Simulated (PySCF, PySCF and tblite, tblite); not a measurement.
# C₁₀H₁₄: conformers and averaged spectra, part 2 of 3

PySCF and tblite. Atoms count from 0.

## Step 7: Shieldings, conformer 1: mPW1PW91/6-31G*

The job: settings as JSON, then the geometry in Å.

```
{"job": {"xc": "mPW1PW91", "basis": "6-31G*", "kind": "nmr", "pop": true}, "charge": 0, "multiplicity": 1}
C      3.107126    -0.714323     1.093010
C      1.932520    -0.425063     0.166774
C      1.472334     1.025790     0.278567
C      0.295688     1.339822    -0.654536
C     -0.925340     0.546293    -0.286942
C     -1.676513     0.896873     0.828641
C     -2.783405     0.155175     1.198302
C     -3.157115    -0.951863     0.455168
C     -2.418754    -1.308446    -0.659691
C     -1.311130    -0.563863    -1.026470
H      2.828584    -0.532659     2.128907
H      3.423156    -1.750696     0.999568
H      3.952830    -0.074351     0.849248
H      1.100345    -1.086919     0.416514
H      2.225119    -0.633017    -0.865279
H      1.176766     1.228962     1.310276
H      2.306263     1.688097     0.033275
H      0.069059     2.406723    -0.585974
H      0.585886     1.119349    -1.683825
H     -1.391398     1.762240     1.410564
H     -3.357553     0.441595     2.067742
H     -4.021413    -1.532349     0.743010
H     -2.705849    -2.169893    -1.245617
H     -0.738941    -0.847711    -1.898707
```

Output:

```text
coarse grid: 19544 points
cycle   1  E = -389.4281364251  dE =  1.408e+00  |g| = 4.953e-01  |ddm| = 4.490e+00
cycle   2  E = -389.4311531495  dE = -3.017e-03  |g| = 4.993e-01  |ddm| = 1.118e+00
cycle   3  E = -389.4986875566  dE = -6.753e-02  |g| = 3.216e-02  |ddm| = 5.851e-01
cycle   4  E = -389.4987962405  dE = -1.087e-04  |g| = 2.416e-02  |ddm| = 5.666e-02
cycle   5  E = -389.4989351086  dE = -1.389e-04  |g| = 7.624e-03  |ddm| = 3.023e-02
cycle   6  E = -389.4989501434  dE = -1.503e-05  |g| = 2.263e-03  |ddm| = 1.023e-02
cycle   7  E = -389.4989515331  dE = -1.390e-06  |g| = 1.965e-04  |ddm| = 2.534e-03
final grid: 187288 points
cycle   8  E = -389.4095667693  dE = -5.605e-05  |g| = 8.385e-03  |ddm| = 4.053e-02
cycle   9  E = -389.4095663559  dE =  4.134e-07  |g| = 8.658e-03  |ddm| = 1.845e-02
cycle  10  E = -389.4095865020  dE = -2.015e-05  |g| = 6.831e-04  |ddm| = 9.509e-03
cycle  11  E = -389.4095865969  dE = -9.485e-08  |g| = 3.442e-04  |ddm| = 1.084e-03
cycle  12  E = -389.4095866282  dE = -3.130e-08  |g| = 8.277e-05  |ddm| = 4.228e-04
cycle  13  E = -389.4095866299  dE = -1.725e-09  |g| = 2.746e-05  |ddm| = 1.178e-04
cycle  14  E = -389.4095866301  dE = -1.937e-10  |g| = 3.587e-06  |ddm| = 3.150e-05
converged SCF energy = -389.4095866301

GIAO shielding tensors (ppm)
atom      isotropic    diamagn.    paramagn.     s11        s22        s33       span
  0 C      179.560     246.401     -66.840    169.670    173.373    195.638     25.967
  1 C      172.793     247.796     -75.002    160.865    176.525    180.991     20.126
  2 C      159.773     245.445     -85.673    150.601    154.804    173.913     23.312
  3 C      157.576     249.707     -92.131    149.176    153.200    170.350     21.174
  4 C       60.628     252.871    -192.243    -26.116     21.797    186.202    212.318
  5 C       74.387     262.221    -187.834    -18.996     63.075    179.080    198.076
  6 C       73.353     256.853    -183.499    -23.707     58.595    185.172    208.879
  7 C       76.395     256.096    -179.701    -18.511     60.442    187.253    205.764
  8 C       74.243     257.407    -183.164    -21.936     59.827    184.837    206.773
  9 C       72.064     262.379    -190.315    -22.773     66.545    172.421    195.193
 10 H       31.726      30.232       1.494     27.229     30.588     37.362     10.133
 11 H       31.369      29.557       1.812     26.524     29.091     38.491     11.966
 12 H       31.517      29.860       1.657     27.449     29.551     37.551     10.102
 13 H       31.016      33.952      -2.936     24.384     31.431     37.233     12.850
 14 H       31.185      33.337      -2.152     26.087     31.603     35.865      9.778
 15 H       30.822      33.297      -2.474     26.036     31.605     34.827      8.791
 16 H       30.603      32.277      -1.673     26.363     29.780     35.668      9.305
 17 H       29.318      31.658      -2.340     25.558     28.080     34.316      8.758
 18 H       30.032      33.099      -3.067     26.648     29.268     34.180      7.532
 19 H       25.107      33.167      -8.061     21.297     23.763     30.260      8.963
 20 H       25.009      28.062      -3.053     21.419     25.606     28.002      6.583
 21 H       25.167      26.484      -1.317     21.690     26.152     27.659      5.969
 22 H       25.113      29.008      -3.895     21.547     25.690     28.103      6.556
 23 H       25.232      34.285      -9.053     21.816     23.909     29.970      8.153
```

Wall time 41 s (1 thread of Arm Neoverse V1, shared host); peak memory 0.83 GiB.

Key values: HOMO -6.70 eV, LUMO 0.29 eV; dipole 0.22 D.

Orbitals, density, ELF and potential are computed afterwards from the orbital file.

Frontier orbitals at mPW1PW91/6-31G*, with the share of their density that lies nearest to each atom:

```tsv
orbital	energy (eV)	lies on
HOMO	-6.70	C4, C7 about 26 % each; C5, C9 about 9 % each; C8 7 %
LUMO	0.29	C5, C8 about 24 % each; 4 C atoms about 8 % each
```

ELF in a plane through or near 7 of the atoms.

Values, 10 rows by 14 columns:
```
0.00 0.00 0.00 0.00 0.00 0.00 0.00 0.00 0.00 0.00 0.00 0.00 0.00 0.00
0.00 0.00 0.00 0.00 0.00 0.00 0.00 0.00 0.04 0.00 0.00 0.00 0.00 0.00
0.00 0.00 0.00 0.00 0.00 0.10 0.02 0.54 0.99 0.22 0.01 0.00 0.00 0.00
0.00 0.00 0.00 0.00 0.06 0.97 0.84 0.30 0.96 0.50 0.42 0.09 0.00 0.00
0.00 0.00 0.64 0.45 0.03 0.63 0.47 0.27 0.59 0.85 0.58 0.15 0.00 0.00
0.00 0.02 0.98 1.00 0.65 0.48 0.39 0.08 0.04 0.32 0.37 0.78 0.23 0.00
0.00 0.00 0.15 0.64 0.66 0.61 1.00 0.01 0.13 0.64 0.57 0.96 0.52 0.00
0.00 0.00 0.08 0.95 0.67 0.02 0.42 0.00 0.08 0.28 0.06 0.01 0.00 0.00
0.00 0.00 0.00 0.02 0.01 0.00 0.00 0.00 0.00 0.00 0.01 0.00 0.00 0.00
0.00 0.00 0.00 0.00 0.00 0.00 0.00 0.00 0.00 0.00 0.00 0.00 0.00 0.00
```
The map spans 13.4 Å across and 9.6 Å up, centred on the molecule. Atoms in the plane (x, y in Å): C0 (-3.1, -0.7), C5 (1.6, 1.2), C7 (3.2, -0.5), H12 (-4.0, -0.3), H13 (-1.0, -1.1), H15 (-1.3, 1.4), H19 (1.2, 2.1).

log10 of the density (e/Å³) in the same plane.

Ten even steps from '0' (-4.0) to '9' (1.1):
```
0000000000000000000000000000
0000000000000000000000000000
0000000000000012221000000000
0000000001111133433100000000
0000000123333345654332100000
0000000234554456765443210000
0000012345676557877654320000
0001233446786557888775431000
0012445556776556788876532000
0013566666665456677886542100
0023678877776545556897653200
0023577987777544556898764200
0013467777777544456777653200
0002456765565433456665543100
0001345654443322344544331000
0000234443222111233433210000
0000012221000000012221000000
0000000000000000000110000000
0000000000000000000000000000
0000000000000000000000000000
```
The map spans 13.4 Å across and 9.6 Å up, centred on the molecule. Atoms in the plane (x, y in Å): C0 (-3.1, -0.7), C5 (1.6, 1.2), C7 (3.2, -0.5), H12 (-4.0, -0.3), H13 (-1.0, -1.1), H15 (-1.3, 1.4), H19 (1.2, 2.1).

On the surface of density 0.002 e/bohr³ the electrostatic potential runs from -0.85 V near C7 to 0.73 V near H19.

## Step 8: Single-point energy, conformer 1: B3LYP/def2-SVP

Changed since step 7:

```diff
@@ -1,2 +1,2 @@
-{"job": {"xc": "mPW1PW91", "basis": "6-31G*", "kind": "nmr", "pop": true}, "charge": 0, "multiplicity": 1}
+{"job": {"xc": "B3LYP", "basis": "def2-SVP", "kind": "sp"}, "charge": 0, "multiplicity": 1}
 C      3.107126    -0.714323     1.093010
```

Output:

```text
coarse grid: 19544 points
cycle   1  E = -389.0662721218  dE =  1.235e+00  |g| = 5.050e-01  |ddm| = 5.822e+00
cycle   2  E = -389.0516594175  dE =  1.461e-02  |g| = 5.729e-01  |ddm| = 1.517e+00
cycle   3  E = -389.1430646630  dE = -9.141e-02  |g| = 3.932e-02  |ddm| = 7.678e-01
cycle   4  E = -389.1432147838  dE = -1.501e-04  |g| = 3.017e-02  |ddm| = 9.085e-02
cycle   5  E = -389.1434339512  dE = -2.192e-04  |g| = 1.019e-02  |ddm| = 4.409e-02
cycle   6  E = -389.1434607452  dE = -2.679e-05  |g| = 3.202e-03  |ddm| = 1.530e-02
cycle   7  E = -389.1434635656  dE = -2.820e-06  |g| = 2.834e-04  |ddm| = 4.143e-03
final grid: 187288 points
cycle   8  E = -389.2249384823  dE = -7.336e-05  |g| = 7.194e-03  |ddm| = 7.001e-02
cycle   9  E = -389.2249344463  dE =  4.036e-06  |g| = 8.194e-03  |ddm| = 1.920e-02
cycle  10  E = -389.2249528250  dE = -1.838e-05  |g| = 6.883e-04  |ddm| = 1.052e-02
cycle  11  E = -389.2249529294  dE = -1.044e-07  |g| = 3.279e-04  |ddm| = 1.267e-03
cycle  12  E = -389.2249529575  dE = -2.813e-08  |g| = 9.213e-05  |ddm| = 4.574e-04
cycle  13  E = -389.2249529597  dE = -2.238e-09  |g| = 2.428e-05  |ddm| = 1.441e-04
cycle  14  E = -389.2249529599  dE = -1.498e-10  |g| = 3.474e-06  |ddm| = 3.447e-05
converged SCF energy = -389.2249529599
```

Wall time 18 s (1 thread of Arm Neoverse V1, shared host); peak memory 0.81 GiB.

This run: HOMO -6.65 eV, LUMO -0.15 eV; dipole 0.28 D.

## Step 9: Shieldings, conformer 2: mPW1PW91/6-31G*

The job: settings as JSON, then the geometry in Å.

```
{"job": {"xc": "mPW1PW91", "basis": "6-31G*", "kind": "nmr", "pop": false}, "charge": 0, "multiplicity": 1}
C     -3.726368     0.475430     0.844823
C     -2.732080    -0.251492    -0.052325
C     -1.287782     0.071401     0.321075
C     -0.284956    -0.658741    -0.580129
C      1.122594    -0.318686    -0.184146
C      1.768649     0.778854    -0.738565
C      3.050106     1.119140    -0.343819
C      3.703875     0.365566     0.615831
C      3.069205    -0.729772     1.175854
C      1.787826    -1.067180     0.778439
H     -3.594130     1.552442     0.767405
H     -4.747531     0.233758     0.558732
H     -3.583706     0.188610     1.884527
H     -2.907716     0.032570    -1.092694
H     -2.893584    -1.329183     0.027372
H     -1.121798     1.148340     0.241098
H     -1.106681    -0.212598     1.360415
H     -0.446747    -1.735591    -0.494929
H     -0.460786    -0.368617    -1.618372
H      1.262745     1.369718    -1.489310
H      3.540805     1.973845    -0.786905
H      4.704351     0.630032     0.925303
H      3.574871    -1.323611     1.923682
H      1.297104    -1.924473     1.217631
```

Output:

```text
coarse grid: 19544 points
cycle   1  E = -389.4299688095  dE =  1.404e+00  |g| = 4.923e-01  |ddm| = 4.491e+00
cycle   2  E = -389.4355446871  dE = -5.576e-03  |g| = 4.870e-01  |ddm| = 1.096e+00
cycle   3  E = -389.4999127331  dE = -6.437e-02  |g| = 2.616e-02  |ddm| = 5.560e-01
cycle   4  E = -389.5000183138  dE = -1.056e-04  |g| = 1.640e-02  |ddm| = 4.349e-02
cycle   5  E = -389.5000850434  dE = -6.673e-05  |g| = 3.566e-03  |ddm| = 1.867e-02
cycle   6  E = -389.5000877624  dE = -2.719e-06  |g| = 1.302e-03  |ddm| = 4.259e-03
final grid: 187288 points
cycle   7  E = -389.4102905668  dE = -4.234e-05  |g| = 8.282e-03  |ddm| = 3.615e-02
cycle   8  E = -389.4102879362  dE =  2.631e-06  |g| = 9.013e-03  |ddm| = 1.791e-02
cycle   9  E = -389.4103092448  dE = -2.131e-05  |g| = 1.407e-03  |ddm| = 9.403e-03
cycle  10  E = -389.4103097930  dE = -5.482e-07  |g| = 2.733e-04  |ddm| = 1.837e-03
cycle  11  E = -389.4103098135  dE = -2.046e-08  |g| = 6.677e-05  |ddm| = 3.655e-04
cycle  12  E = -389.4103098146  dE = -1.085e-09  |g| = 2.214e-05  |ddm| = 8.823e-05
cycle  13  E = -389.4103098147  dE = -1.220e-10  |g| = 2.837e-06  |ddm| = 2.495e-05
converged SCF energy = -389.4103098147

GIAO shielding tensors (ppm)
atom      isotropic    diamagn.    paramagn.     s11        s22        s33       span
  0 C      179.368     245.852     -66.483    169.332    173.637    195.137     25.805
  1 C      169.098     245.082     -75.984    159.272    165.402    182.620     23.349
  2 C      155.838     247.741     -91.903    138.120    144.545    184.850     46.730
  3 C      155.521     251.524     -96.003    143.521    146.258    176.784     33.263
  4 C       59.468     253.181    -193.712    -25.118     18.398    185.125    210.243
  5 C       74.000     262.755    -188.755    -18.753     65.442    175.310    194.063
  6 C       73.627     256.821    -183.194    -22.765     58.753    184.892    207.657
  7 C       76.608     255.270    -178.662    -18.306     60.666    187.464    205.769
  8 C       73.621     256.536    -182.916    -22.786     58.759    184.890    207.675
  9 C       73.998     262.437    -188.439    -18.754     65.438    175.310    194.065
 10 H       31.476      29.536       1.940     27.263     30.210     36.954      9.690
 11 H       31.234      28.355       2.878     26.792     28.586     38.323     11.531
 12 H       31.470      29.501       1.969     27.262     30.190     36.958      9.696
 13 H       30.790      31.616      -0.825     26.018     31.177     35.177      9.159
 14 H       30.790      31.609      -0.819     26.023     31.174     35.173      9.151
 15 H       30.765      34.495      -3.730     25.701     33.005     33.589      7.888
 16 H       30.764      34.520      -3.756     25.700     32.999     33.592      7.892
 17 H       29.748      34.096      -4.348     25.655     30.372     33.217      7.561
 18 H       29.747      34.168      -4.420     25.656     30.372     33.215      7.559
 19 H       25.166      34.560      -9.394     21.288     24.013     30.195      8.907
 20 H       25.071      28.231      -3.160     21.466     25.656     28.091      6.625
 21 H       25.190      25.292      -0.102     21.700     26.142     27.729      6.028
 22 H       25.071      27.711      -2.640     21.466     25.655     28.092      6.626
 23 H       25.166      34.046      -8.880     21.289     24.014     30.196      8.907
```

Wall time 27 s (1 thread of Arm Neoverse V1, shared host); peak memory 0.84 GiB.

Key values: HOMO -6.66 eV, LUMO 0.35 eV; dipole 0.38 D.

## Step 10: Single-point energy, conformer 2: B3LYP/def2-SVP

Changed since step 9:

```diff
@@ -1,2 +1,2 @@
-{"job": {"xc": "mPW1PW91", "basis": "6-31G*", "kind": "nmr", "pop": false}, "charge": 0, "multiplicity": 1}
+{"job": {"xc": "B3LYP", "basis": "def2-SVP", "kind": "sp"}, "charge": 0, "multiplicity": 1}
 C     -3.726368     0.475430     0.844823
```

Output:

```text
coarse grid: 19544 points
cycle   1  E = -389.0678530471  dE =  1.233e+00  |g| = 5.024e-01  |ddm| = 5.809e+00
cycle   2  E = -389.0562504099  dE =  1.160e-02  |g| = 5.610e-01  |ddm| = 1.509e+00
cycle   3  E = -389.1442488350  dE = -8.800e-02  |g| = 3.204e-02  |ddm| = 7.434e-01
cycle   4  E = -389.1443872111  dE = -1.384e-04  |g| = 2.168e-02  |ddm| = 7.020e-02
cycle   5  E = -389.1445038177  dE = -1.166e-04  |g| = 6.430e-03  |ddm| = 3.128e-02
cycle   6  E = -389.1445127429  dE = -8.925e-06  |g| = 2.823e-03  |ddm| = 9.901e-03
final grid: 187288 points
cycle   7  E = -389.2261033147  dE = -5.943e-05  |g| = 8.632e-03  |ddm| = 5.951e-02
cycle   8  E = -389.2260778650  dE =  2.545e-05  |g| = 1.285e-02  |ddm| = 2.418e-02
cycle   9  E = -389.2261226850  dE = -4.482e-05  |g| = 2.252e-03  |ddm| = 1.572e-02
cycle  10  E = -389.2261241647  dE = -1.480e-06  |g| = 1.794e-04  |ddm| = 3.037e-03
cycle  11  E = -389.2261241718  dE = -7.057e-09  |g| = 8.910e-05  |ddm| = 3.590e-04
cycle  12  E = -389.2261241738  dE = -2.069e-09  |g| = 1.925e-05  |ddm| = 1.260e-04
cycle  13  E = -389.2261241739  dE = -8.617e-11  |g| = 3.223e-06  |ddm| = 2.942e-05
converged SCF energy = -389.2261241739
```

Wall time 17 s (1 thread of Arm Neoverse V1, shared host); peak memory 0.82 GiB.

Key values: HOMO -6.62 eV, LUMO -0.10 eV; dipole 0.43 D.

## Step 11: Shieldings, conformer 3: mPW1PW91/6-31G*

The job: settings as JSON, then the geometry in Å.

```
{"job": {"xc": "mPW1PW91", "basis": "6-31G*", "kind": "nmr", "pop": false}, "charge": 0, "multiplicity": 1}
C      3.519035     0.233199     0.278186
C      2.632054    -0.744150    -0.484130
C      1.164910    -0.318298    -0.529815
C      0.485882    -0.336489     0.845528
C     -0.975654    -0.022509     0.706367
C     -1.907362    -1.038504     0.536639
C     -3.249031    -0.746573     0.367047
C     -3.677753     0.569516     0.360942
C     -2.757396     1.590328     0.526098
C     -1.416975     1.294740     0.697072
H      4.561115    -0.070353     0.207356
H      3.425138     1.234775    -0.136120
H      3.249378     0.268210     1.330500
H      2.706736    -1.733558    -0.026811
H      2.999108    -0.826784    -1.510087
H      1.089963     0.686633    -0.951752
H      0.620483    -0.994739    -1.193729
H      0.613782    -1.324430     1.293451
H      0.957884     0.401046     1.496150
H     -1.577749    -2.068201     0.541276
H     -3.962276    -1.548138     0.239311
H     -4.725058     0.798785     0.229665
H     -3.085440     2.619861     0.522158
H     -0.702510     2.095395     0.828775
```

Output:

```text
coarse grid: 19544 points
cycle   1  E = -389.4284774563  dE =  1.405e+00  |g| = 4.939e-01  |ddm| = 4.493e+00
cycle   2  E = -389.4329126566  dE = -4.435e-03  |g| = 4.930e-01  |ddm| = 1.100e+00
cycle   3  E = -389.4987338982  dE = -6.582e-02  |g| = 2.787e-02  |ddm| = 5.592e-01
cycle   4  E = -389.4988527649  dE = -1.189e-04  |g| = 1.738e-02  |ddm| = 4.872e-02
cycle   5  E = -389.4989264324  dE = -7.367e-05  |g| = 5.583e-03  |ddm| = 2.343e-02
cycle   6  E = -389.4989337825  dE = -7.350e-06  |g| = 2.020e-03  |ddm| = 7.396e-03
final grid: 187288 points
cycle   7  E = -389.4090026846  dE = -5.101e-05  |g| = 8.893e-03  |ddm| = 3.693e-02
cycle   8  E = -389.4089958607  dE =  6.824e-06  |g| = 1.037e-02  |ddm| = 1.964e-02
cycle   9  E = -389.4090240117  dE = -2.815e-05  |g| = 1.790e-03  |ddm| = 1.096e-02
cycle  10  E = -389.4090249129  dE = -9.012e-07  |g| = 2.883e-04  |ddm| = 2.267e-03
cycle  11  E = -389.4090249352  dE = -2.228e-08  |g| = 7.886e-05  |ddm| = 3.971e-04
cycle  12  E = -389.4090249367  dE = -1.475e-09  |g| = 2.982e-05  |ddm| = 1.136e-04
cycle  13  E = -389.4090249369  dE = -2.107e-10  |g| = 8.350e-06  |ddm| = 3.771e-05
converged SCF energy = -389.4090249369

GIAO shielding tensors (ppm)
atom      isotropic    diamagn.    paramagn.     s11        s22        s33       span
  0 C      181.212     246.880     -65.669    168.166    181.756    193.713     25.547
  1 C      170.765     242.956     -72.191    163.058    168.269    180.968     17.910
  2 C      157.653     247.949     -90.296    146.248    147.411    179.300     33.052
  3 C      158.320     251.585     -93.265    140.775    155.932    178.254     37.479
  4 C       59.240     253.113    -193.873    -25.002     17.850    184.872    209.874
  5 C       73.739     262.273    -188.534    -19.318     65.984    174.552    193.869
  6 C       73.490     256.506    -183.016    -22.915     58.588    184.797    207.712
  7 C       76.639     255.312    -178.673    -18.221     60.700    187.439    205.660
  8 C       73.732     256.887    -183.155    -22.600     58.922    184.875    207.474
  9 C       74.091     262.751    -188.660    -18.689     65.215    175.747    194.436
 10 H       31.259      28.883       2.376     26.648     28.832     38.296     11.648
 11 H       31.613      30.190       1.423     27.592     29.873     37.374      9.782
 12 H       31.075      30.237       0.838     26.689     31.196     35.340      8.651
 13 H       30.856      30.888      -0.032     26.246     30.294     36.027      9.781
 14 H       30.663      30.517       0.147     25.394     29.640     36.956     11.562
 15 H       30.811      34.359      -3.549     26.375     32.182     33.875      7.500
 16 H       30.579      33.946      -3.367     25.177     32.228     34.331      9.154
 17 H       30.078      34.021      -3.943     25.387     30.868     33.978      8.591
 18 H       29.393      34.382      -4.989     24.948     30.693     32.539      7.591
 19 H       25.163      33.824      -8.662     21.211     24.044     30.233      9.022
 20 H       25.072      27.657      -2.585     21.458     25.673     28.086      6.629
 21 H       25.192      25.385      -0.193     21.690     26.158     27.727      6.036
 22 H       25.073      28.334      -3.261     21.428     25.642     28.148      6.720
 23 H       25.180      34.583      -9.403     21.147     23.978     30.416      9.269
```

It took 27 s on 1 thread of Arm Neoverse V1, shared host; peak memory 0.85 GiB.

Key values: HOMO -6.66 eV, LUMO 0.35 eV; dipole 0.40 D.

## Step 12: Single-point energy, conformer 3: B3LYP/def2-SVP

Changed since step 11:

```diff
@@ -1,2 +1,2 @@
-{"job": {"xc": "mPW1PW91", "basis": "6-31G*", "kind": "nmr", "pop": false}, "charge": 0, "multiplicity": 1}
+{"job": {"xc": "B3LYP", "basis": "def2-SVP", "kind": "sp"}, "charge": 0, "multiplicity": 1}
 C      3.519035     0.233199     0.278186
```

Output:

```text
coarse grid: 19544 points
cycle   1  E = -389.0675286237  dE =  1.233e+00  |g| = 5.034e-01  |ddm| = 5.808e+00
cycle   2  E = -389.0545865817  dE =  1.294e-02  |g| = 5.665e-01  |ddm| = 1.506e+00
cycle   3  E = -389.1439847854  dE = -8.940e-02  |g| = 3.525e-02  |ddm| = 7.427e-01
cycle   4  E = -389.1441559029  dE = -1.711e-04  |g| = 2.326e-02  |ddm| = 7.452e-02
cycle   5  E = -389.1442872882  dE = -1.314e-04  |g| = 8.379e-03  |ddm| = 3.707e-02
cycle   6  E = -389.1443042055  dE = -1.692e-05  |g| = 3.054e-03  |ddm| = 1.238e-02
cycle   7  E = -389.1443068291  dE = -2.624e-06  |g| = 2.948e-04  |ddm| = 4.138e-03
final grid: 187288 points
cycle   8  E = -389.2247799172  dE = -6.822e-05  |g| = 6.950e-03  |ddm| = 6.333e-02
cycle   9  E = -389.2247759181  dE =  3.999e-06  |g| = 7.995e-03  |ddm| = 1.944e-02
cycle  10  E = -389.2247934324  dE = -1.751e-05  |g| = 7.209e-04  |ddm| = 1.027e-02
cycle  11  E = -389.2247935537  dE = -1.213e-07  |g| = 3.277e-04  |ddm| = 1.249e-03
cycle  12  E = -389.2247935825  dE = -2.877e-08  |g| = 8.650e-05  |ddm| = 4.571e-04
cycle  13  E = -389.2247935843  dE = -1.888e-09  |g| = 2.467e-05  |ddm| = 1.345e-04
cycle  14  E = -389.2247935845  dE = -1.540e-10  |g| = 3.560e-06  |ddm| = 3.506e-05
converged SCF energy = -389.2247935845
```

It took 17 s on 1 thread of Arm Neoverse V1, shared host; peak memory 0.81 GiB.

This run: HOMO -6.62 eV, LUMO -0.10 eV; dipole 0.46 D.

[end of part 2 of 3]
